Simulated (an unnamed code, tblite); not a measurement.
## A script for BeS (GFN2-xTB)

These are simulated results from tblite 0.8.0, not measurements. The cell was built from a prototype and was relaxed with r2SCAN in plane waves (unnamed code). It may be hypothetical. It is a single sheet, repeated along a and b, with vacuum along c. All runs are without spin polarisation.

The sheet's in-plane cell has a = 3.449 Å, b = 3.449 Å (γ = 120.0°), and its outermost atoms lie 0.00 Å apart along the normal. Be has 3 S at 1.99 Å; S has 3 Be at 1.99 Å.

tblite solves periodic systems at the zone centre alone, so the script builds a cluster of 3×3×1 conventional cells (18 atoms), which folds in a coarse mesh of k points.

run.py reads:

```python
import json
from ase import Atoms
from ase.build import make_supercell
from ase.units import Bohr, GPa, Hartree
from tblite.interface import Calculator

atoms = Atoms(['Be', 'S'],
              cell=[[3.44874, 0.0, 0.0], [-1.72437, 2.986697, 0.0], [0.0, 0.0, 24.6]],
              scaled_positions=[[0.333333, 0.666667, 0.333333], [0.666667, 0.333333, 0.333333]],
              pbc=True)
cluster = make_supercell(atoms, [[3, 0, 0], [0, 3, 0], [0, 0, 1]])
calc = Calculator('GFN2-xTB', cluster.numbers, cluster.positions / Bohr, lattice=cluster.cell[:] / Bohr, periodic=cluster.pbc)
calc.set('temperature', 0.02 / Hartree)
calc.set('max-iter', 150)
res = calc.singlepoint()
levels = res.get('orbital-energies') * Hartree
nv = round(res.get('orbital-occupations').sum() / 2)
cells = len(cluster) // len(atoms)
out = {'energy_per_cell': res.get('energy') * Hartree / cells, 'homo': levels[nv - 1], 'lumo': levels[nv],
       'stress': (-res.get('virial') * Hartree / cluster.get_volume() / GPa).tolist(), 'charges': res.get('charges')[:len(atoms)].tolist(), 'electrons': 2 * nv / cells}
json.dump(out, open('results.json', 'w'))
for key, value in out.items():
    print(key, value)
```

Command: `python run.py`.

Output:

```
------------------------------------------------------------
  cycle        total energy    energy error   density error
------------------------------------------------------------
      1     -33.14176600643  -3.3327308E+01   6.1177010E-01
      2     -15.65059907649   1.7491167E+01   1.3845797E+00
      3     -10.26314974169   5.3874493E+00   1.5024162E+00
      4     -7.277386030211   2.9857637E+00   1.2257068E+00
      5     -35.77797253298  -2.8500587E+01   3.6780964E-01
      6     -36.28960008954  -5.1162756E-01   2.9644839E-01
      7     -36.33184266311  -4.2242574E-02   1.4678879E-01
      8     -36.37522555513  -4.3382892E-02   9.9115727E-03
      9     -36.37505497732   1.7057781E-04   4.9345179E-03
     10     -36.37514391319  -8.8935869E-05   4.1431031E-03
     11     -36.37525564772  -1.1173453E-04   4.6639241E-04
     12     -36.37525412257   1.5251457E-06   1.9229444E-04
     13     -36.37525579187  -1.6692984E-06   1.9929499E-04
     14     -36.37525586698  -7.5107252E-08   1.6072772E-04
     15     -36.37525590063  -3.3647382E-08   1.3804582E-04
     16     -36.37525597810  -7.7470141E-08   1.8552629E-05
------------------------------------------------------------

energy_per_cell -109.98012579501818
homo -11.221077071448269
lumo -7.078039692407739
stress [[-0.04233573141732444, 1.2618707718384096e-06, 4.677121651457027e-17], [1.261870771822444e-06, -0.04233782167466064, -7.402125133422925e-16], [4.677121651457027e-17, -7.402125133422925e-16, 0.08331936580974485]]
charges [0.6499022118599207, -0.6499023969583141]
electrons 8.0
```

The cycle table is in hartree for the whole cluster, and the lines after it are in eV (the energy for one cell). The printed stress is in GPa and positive in compression, and the pressure is its mean diagonal, here averaged over the vacuum too.

GFN2-xTB gives a gap of 4.14 eV. On the same cell, plane-wave PBE (unnamed code, 12×12×1 k points and the special points) gives a gap of 4.48 eV and r2SCAN a gap of 5.06 eV; on shared hosts these took about 7.5 and 21 core-seconds on the 2-atom cell. Semilocal gaps usually lie below measured ones. xTB was fitted to molecules, so gaps, charges and pressures of solids can be far off, and the gap also depends on the size of the cluster.

xTB was fitted mostly to molecules, and a small cluster samples few k points, so gaps, pressures and kinks along a curve can be far from a solid's.
